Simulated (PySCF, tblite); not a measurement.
# CH12Ge3NP: geometry, infrared bands and NMR shifts

Aim: predict the infrared bands and NMR shifts of CH12Ge3NP (`[PH2][GeH2][CH2][NH][GeH2][GeH3]`).

Programs: tblite 0.8.0 and PySCF 2.14.0, with density-fitted response routines of our own. Each step states its level of theory. These are calculated values for one molecule in the gas phase, unless marked as measured. Atoms are numbered from 0 throughout.

## 1. The starting structure

18 atoms, charge 0, multiplicity 1; geometry from: force field or distance geometry start.

Bonds of the start (Å): P0–Ge1 2.29, Ge1–C2 1.95, C2–N3 1.43, N3–Ge4 1.82, Ge4–Ge5 2.42, P0–H6 1.45, P0–H7 1.44, Ge1–H8 1.55, Ge1–H9 1.56, C2–H10 1.12, C2–H11 1.12, N3–H12 1.00, Ge4–H13 1.57, Ge4–H14 1.54, Ge5–H15 1.55, Ge5–H16 1.55, Ge5–H17 1.53.

## 2. Optimising the geometry with GFN2-xTB

The job: settings as JSON, then the geometry in Å.

```
{"job": {"kind": "relax", "xc": "GFN2-xTB", "basis": "xTB"}, "charge": 0, "multiplicity": 1}
P      3.304600     0.672800     0.853300
Ge     1.326700     0.288500    -0.241800
C      0.777500    -1.582600    -0.121200
N     -0.533000    -1.644700    -0.696500
Ge    -1.857200    -0.666000     0.089900
Ge    -2.300000     1.404700    -1.073300
H      4.371100     0.239500    -0.026000
H      3.404500     2.087000     1.117600
H      0.154400     1.117600     0.336300
H      1.526900     0.557400    -1.761700
H      1.490200    -2.229200    -0.696000
H      0.845400    -1.969200     0.922600
H     -0.632800    -1.930300    -1.651000
H     -3.169000    -1.517300     0.021400
H     -1.499400    -0.317300     1.544200
H     -3.839300     1.481100    -1.271200
H     -1.540000     1.439000    -2.428300
H     -1.839400     2.575400    -0.194900
```

On the command line:

```
$ OMP_NUM_THREADS=1 python probes_run.py task.json out
```

The driver reads the jobs from task.json and runs them one after another.

Standard output:

```text
step      E/eV     max force
  0    -528.66069    1.589
  1    -528.86968    1.418
  2    -529.27612    2.053
  3    -529.44232    1.491
  4    -529.55935    0.839
  5    -529.60271    0.487
  6    -529.63156    0.520
  7    -529.65182    0.367
  8    -529.66958    0.363
  9    -529.68577    0.398
 10    -529.69945    0.327
 11    -529.70910    0.233
 12    -529.71826    0.250
 13    -529.72580    0.247
 14    -529.73118    0.208
 15    -529.73480    0.123
 16    -529.73707    0.118
 17    -529.73913    0.135
 18    -529.74143    0.116
 19    -529.74369    0.107
 20    -529.74580    0.106
 21    -529.74774    0.129
 22    -529.74961    0.131
 23    -529.75151    0.110
 24    -529.75323    0.092
 25    -529.75455    0.072
 26    -529.75556    0.083
 27    -529.75652    0.101
 28    -529.75763    0.096
 29    -529.75891    0.096
 30    -529.76022    0.087
 31    -529.76142    0.087
 32    -529.76243    0.096
 33    -529.76325    0.079
 34    -529.76406    0.071
 35    -529.76499    0.105
 36    -529.76605    0.105
 37    -529.76710    0.105
 38    -529.76801    0.076
 39    -529.76885    0.077
 40    -529.76988    0.110
 41    -529.77124    0.109
 42    -529.77273    0.105
 43    -529.77405    0.090
 44    -529.77516    0.117
 45    -529.77627    0.118
 46    -529.77746    0.106
 47    -529.77853    0.105
 48    -529.77938    0.077
 49    -529.78013    0.070
 50    -529.78095    0.099
 51    -529.78183    0.102
 52    -529.78256    0.060
 53    -529.78308    0.065
 54    -529.78367    0.079
 55    -529.78454    0.112
 56    -529.78568    0.127
 57    -529.78674    0.086
 58    -529.78748    0.069
 59    -529.78808    0.059
 60    -529.78889    0.089
 61    -529.79030    0.129
 62    -529.79244    0.133
 63    -529.79443    0.117
 64    -529.79568    0.170
 65    -529.79733    0.084
 66    -529.79856    0.083
 67    -529.80003    0.128
 68    -529.80199    0.132
 69    -529.80347    0.093
 70    -529.80449    0.106
 71    -529.80547    0.102
 72    -529.80680    0.086
 73    -529.80867    0.083
 74    -529.80941    0.066
 75    -529.80992    0.049
 76    -529.81031    0.054
 77    -529.81085    0.059
 78    -529.81146    0.052
 79    -529.81205    0.051
 80    -529.81258    0.046
 81    -529.81306    0.085
 82    -529.81363    0.066
 83    -529.81430    0.059
 84    -529.81596    0.064
 85    -529.81661    0.060
 86    -529.81727    0.041
 87    -529.81748    0.034
 88    -529.81763    0.032
 89    -529.81789    0.031
 90    -529.81828    0.040
 91    -529.81864    0.040
 92    -529.81889    0.026
 93    -529.81903    0.025
 94    -529.81915    0.026
 95    -529.81932    0.033
 96    -529.81959    0.035
 97    -529.81994    0.038
 98    -529.82026    0.033
 99    -529.82046    0.024
100    -529.82059    0.026
101    -529.82074    0.029
102    -529.82101    0.041
103    -529.82136    0.041
104    -529.82169    0.030
105    -529.82189    0.028
106    -529.82205    0.028
107    -529.82222    0.038
108    -529.82243    0.052
109    -529.82265    0.040
110    -529.82296    0.038
111    -529.82342    0.033
112    -529.82361    0.036
113    -529.82380    0.030
114    -529.82392    0.030
115    -529.82405    0.029
116    -529.82424    0.037
117    -529.82453    0.047
118    -529.82490    0.052
119    -529.82523    0.043
120    -529.82543    0.025
121    -529.82552    0.021
122    -529.82559    0.019
123    -529.82567    0.017
124    -529.82574    0.022
125    -529.82581    0.023
126    -529.82587    0.019
127    -529.82593    0.015
128    -529.82598    0.015
129    -529.82603    0.016
130    -529.82607    0.015
131    -529.82610    0.019
132    -529.82615    0.020
133    -529.82619    0.023
134    -529.82622    0.019
135    -529.82625    0.011
136    -529.82627    0.010
```

The steps of the relaxation: (not every step is listed)

```
step  energy from step 0 (eV)  largest force (eV/Å)
   0                   0.0000                1.5887
   1                  -0.2090                1.4181
   2                  -0.6154                2.0528
   3                  -0.7816                1.4911
   4                  -0.8987                0.8387
   5                  -0.9420                0.4875
   6                  -0.9709                0.5199
   7                  -0.9911                0.3673
   8                  -1.0089                0.3634
  20                  -1.0851                0.1064
  32                  -1.1017                0.0961
  44                  -1.1145                0.1169
  56                  -1.1250                0.1273
  68                  -1.1413                0.1316
  80                  -1.1519                0.0462
  92                  -1.1582                0.0256
 104                  -1.1610                0.0300
 116                  -1.1635                0.0374
 128                  -1.1653                0.0151
 131                  -1.1654                0.0188
 132                  -1.1655                0.0197
 133                  -1.1655                0.0228
 134                  -1.1655                0.0189
 135                  -1.1656                0.0107
 136                  -1.1656                0.0100
```

Close pairs (by a distance rule), those that changed most:

| bond | before (Å) | after (Å) | change (Å) |
| --- | --- | --- | --- |
| P0–H6 | 1.449 | 1.388 | -0.060 |
| Ge1–C2 | 1.954 | 2.012 | +0.058 |
| P0–H7 | 1.442 | 1.387 | -0.055 |
| Ge4–H13 | 1.565 | 1.511 | -0.055 |
| Ge5–H15 | 1.554 | 1.502 | -0.052 |
| Ge5–H16 | 1.554 | 1.504 | -0.050 |
| Ge5–H17 | 1.534 | 1.500 | -0.034 |
| Ge1–H9 | 1.556 | 1.528 | -0.029 |

The next job starts from the end point, and lists it.

## 3. Infrared spectrum with GFN2-xTB

The job: settings as JSON, then the geometry in Å.

```
{"job": {"kind": "ir", "xc": "GFN2-xTB", "basis": "xTB"}, "charge": 0, "multiplicity": 1}
P      3.547440     0.862049     0.799970
Ge     1.542862     0.462038    -0.269941
C      0.722949    -1.315756     0.193331
N     -0.461687    -1.682716    -0.542529
Ge    -2.082872    -0.925979    -0.177192
Ge    -2.446734     1.358454    -0.820684
H      4.160893    -0.229270     0.199657
H      3.990499     1.726537    -0.190235
H      0.576142     1.577837     0.097272
H      1.605782     0.568657    -1.792579
H      1.486029    -2.092106     0.057536
H      0.469084    -1.302238     1.256457
H     -0.255372    -1.760333    -1.531361
H     -3.028934    -1.872422    -0.878016
H     -2.230948    -1.157313     1.308287
H     -3.826304     1.621338    -1.352154
H     -1.521151     1.810114    -1.916525
H     -2.256438     2.357427     0.282288
```

Standard output:

```text
mode    cm-1     km/mol
  1      26.9      0.87
  2      34.4      0.78
  3      43.2      0.13
  4      60.7      0.74
  5      73.8     10.62
  6     103.0      5.26
  7     114.6      0.31
  8     195.1      6.21
  9     244.4      2.16
 10     272.8     10.43
 11     319.5     39.09
 12     337.7     29.78
 13     364.8     13.18
 14     397.0     26.48
 15     435.1      3.06
 16     493.5    144.19
 17     529.6     19.13
 18     551.1     93.42
 19     607.4    120.52
 20     626.7    408.63
 21     662.6    314.19
 22     685.2    310.43
 23     693.5    111.40
 24     737.7    138.55
 25     758.1    343.37
 26     815.8     51.13
 27     838.9     83.89
 28     849.9    329.98
 29     863.9     99.58
 30     868.0     87.46
 31    1093.8    122.27
 32    1122.5     34.26
 33    1127.8     28.90
 34    1243.5      6.64
 35    1333.1     50.38
 36    1449.5      1.10
 37    1780.4    277.57
 38    1868.2    345.69
 39    1871.5    369.52
 40    1911.6    322.46
 41    1947.1    451.60
 42    2003.2    592.32
 43    2016.5    665.06
 44    2262.8     99.14
 45    2328.8    135.81
 46    2874.8     61.79
 47    2933.2     31.94
 48    3368.1      5.00
```

The strongest bands and the atoms that carry them (share of the mass-weighted mode):

```csv
cm⁻¹,km/mol,atoms
627,408.6,"H9 43 %, H8 16 %, C2 15 %"
758,343.4,"H14 30 %, H13 28 %, H16 12 %, H17 11 %"
850,330.0,"H8 41 %, H9 35 %"
1868,345.7,"H13 41 %, H14 39 %"
1872,369.5,"H8 67 %, H9 19 %"
1947,451.6,"H13 49 %, H14 48 %"
2003,592.3,"H16 54 %, H15 34 %"
2016,665.1,"H17 61 %, H15 34 %"
```

## 4. Shielding tensors: PBE0/pcSseg-1

Same as in step 3 but for these lines:

```diff
@@ -1,2 +1,2 @@
-{"job": {"kind": "ir", "xc": "GFN2-xTB", "basis": "xTB"}, "charge": 0, "multiplicity": 1}
+{"job": {"kind": "nmr", "xc": "PBE0", "basis": "pcSseg-1"}, "charge": 0, "multiplicity": 1}
 P      3.547440     0.862049     0.799970
```

Method: GIAO PBE0/pcSseg-1 NMR shielding, non-relativistic, gas phase.

Standard output:

```text
coarse grid: 68624 points
cycle   1  E = -6670.5732267559  dE = -1.725e+00  |g| = 1.461e+00  |ddm| = 4.051e+00
cycle   2  E = -6670.4680880695  dE =  1.051e-01  |g| = 1.527e+00  |ddm| = 1.523e+00
cycle   3  E = -6670.6908147829  dE = -2.227e-01  |g| = 2.734e-01  |ddm| = 1.204e+00
cycle   4  E = -6670.7053302232  dE = -1.452e-02  |g| = 1.029e-01  |ddm| = 3.543e-01
cycle   5  E = -6670.7073428532  dE = -2.013e-03  |g| = 1.127e-02  |ddm| = 1.104e-01
cycle   6  E = -6670.7073725162  dE = -2.966e-05  |g| = 3.400e-03  |ddm| = 1.881e-02
cycle   7  E = -6670.7073757728  dE = -3.257e-06  |g| = 8.489e-04  |ddm| = 4.823e-03
final grid: 137704 points
cycle   8  E = -6670.7073766071  dE = -5.721e-08  |g| = 1.060e-03  |ddm| = 2.564e-03
cycle   9  E = -6670.7073765163  dE =  9.080e-08  |g| = 1.392e-03  |ddm| = 1.681e-03
cycle  10  E = -6670.7073767451  dE = -2.288e-07  |g| = 1.032e-04  |ddm| = 9.201e-04
cycle  11  E = -6670.7073767474  dE = -2.239e-09  |g| = 2.302e-05  |ddm| = 1.270e-04
cycle  12  E = -6670.7073767475  dE = -1.310e-10  |g| = 4.021e-06  |ddm| = 2.769e-05
converged SCF energy = -6670.7073767475

GIAO shielding tensors (ppm)
atom      isotropic    diamagn.    paramagn.     s11        s22        s33       span
  0 P      632.548     966.233    -333.685    566.033    617.122    714.489    148.456
  1 Ge    1491.801    2760.959   -1269.157   1401.516   1481.138   1592.750    191.234
  2 C      144.303     247.623    -103.320    107.735    138.118    187.056     79.321
  3 N      238.616     326.135     -87.519    209.089    229.048    277.710     68.621
  4 Ge    1448.104    2754.899   -1306.795   1272.824   1413.745   1657.744    384.921
  5 Ge    1671.023    2757.313   -1086.290   1618.265   1676.827   1717.976     99.712
  6 H       30.723      29.087       1.636     24.552     28.508     39.109     14.557
  7 H       30.431      28.824       1.606     24.170     27.419     39.702     15.532
  8 H       27.610      32.594      -4.985     19.612     25.151     38.066     18.454
  9 H       27.475      32.300      -4.825     20.360     24.566     37.498     17.139
 10 H       28.199      30.292      -2.093     20.703     29.228     34.667     13.964
 11 H       28.661      31.585      -2.924     22.838     29.947     33.197     10.358
 12 H       32.159      34.639      -2.480     22.555     32.382     41.539     18.984
 13 H       26.899      28.561      -1.662     19.131     22.529     39.037     19.906
 14 H       27.036      29.007      -1.971     20.462     22.668     37.979     17.517
 15 H       28.357      29.120      -0.763     21.026     22.243     41.804     20.778
 16 H       28.551      30.358      -1.807     21.281     25.101     39.271     17.990
 17 H       28.333      29.797      -1.464     21.717     23.535     39.746     18.029
```

It took 2 min on 1 thread of Arm Neoverse N1, shared host; peak memory 1.1 GiB.

The references, computed at this level on geometries of the same kind, shield at (ppm): 1H TMS 31.72, 13C TMS 186.9, 15N NH3 267.7, 31P H3PO4 318.4, 73Ge GeMe4 1331. Their shielding less the atom's gives the shift. The references are single molecules in the gas phase, so shifts against H2O, NH3, PH3, H3PO4 or CFCl3 are not on the usual liquid scales and can be off by tens of ppm. Atoms listed in one row are averaged.

```csv
atoms,environment,σ (ppm),δ (ppm)
C2,sp3 CH2 bonded to Ge and N,144.3,42.6
"H13, H14","hydrogen on a germanium bonded to Ge, N",26.97,4.75
"H8, H9","hydrogen on a germanium bonded to C, P",27.54,4.17
"H15, H16, H17",hydrogen on a germanium bonded to Ge,28.41,3.30
"H10, H11",hydrogen on an sp3 CH2 bonded to Ge and N,28.43,3.29
"H6, H7",hydrogen on a phosphorus bonded to Ge,30.58,1.14
H12,"hydrogen on a nitrogen bonded to C, Ge",32.16,-0.44
P0,"phosphorus bonded to Ge, 2 H",632.5,-314.2
Ge4,"germanium bonded to Ge, N, 2 H",1448,-117
Ge1,"germanium bonded to C, P, 2 H",1492,-161
Ge5,"germanium bonded to Ge, 3 H",1671,-340
N3,"nitrogen bonded to C, Ge, H",238.6,29.1
```

Charges from the same density, by scheme (e):

| atoms | Mulliken | IAO | Hirshfeld | ESP fit |
| --- | --- | --- | --- | --- |
| P0 | -0.07 | -0.08 | -0.02 | -0.34 |
| Ge1 | 0.05 | 0.41 | 0.25 | 0.26 |
| C2 | -0.23 | -0.36 | -0.10 | -0.07 |
| N3 | -0.69 | -0.60 | -0.24 | -0.73 |
| Ge4 | 0.38 | 0.50 | 0.29 | 0.34 |
| Ge5 | -0.08 | 0.15 | 0.18 | 0.04 |

Mayer bond orders: P0–Ge1 1.03, Ge1–C2 0.93, C2–N3 0.95, N3–Ge4 0.89, Ge4–Ge5 0.87.

## 5. What came out

```
                                                              quantity                                    value
                             strongest single infrared mode (GFN2-xTB)                    2016 cm⁻¹, 665 km/mol
                                          zero-point energy (GFN2-xTB)                            68.8 kcal/mol
                                13C shifts against TMS (PBE0/pcSseg-1)                                 42.6 ppm
1H shifts against TMS (PBE0/pcSseg-1, means over atoms taken as alike)  4.75, 4.17, 3.30, 3.29, 1.14, -0.44 ppm
                              31P shifts against H3PO4 (PBE0/pcSseg-1)                               -314.2 ppm
                             73Ge shifts against GeMe4 (PBE0/pcSseg-1)                     -117, -161, -340 ppm
                                15N shifts against NH3 (PBE0/pcSseg-1)                                 29.1 ppm
```

In words: Relaxing lowered the energy by 1.166 eV in 136 steps; the close pair that moved most is P0–H6, from 1.449 to 1.388 Å. No mode is imaginary among the 48: a minimum at this level. The strongest single mode, at 2016 cm⁻¹, moves mainly H17 and H15. GFN2-xTB is a fitted tight-binding method: band positions and strengths are rough. Its intensities can rank the bands wrongly. At PBE0/pcSseg-1: The largest span, 385 ppm, is at Ge4, where the paramagnetic term is -1307 ppm. Spin-orbit coupling is left out, which matters for shieldings and couplings at and beside the heavy atoms.
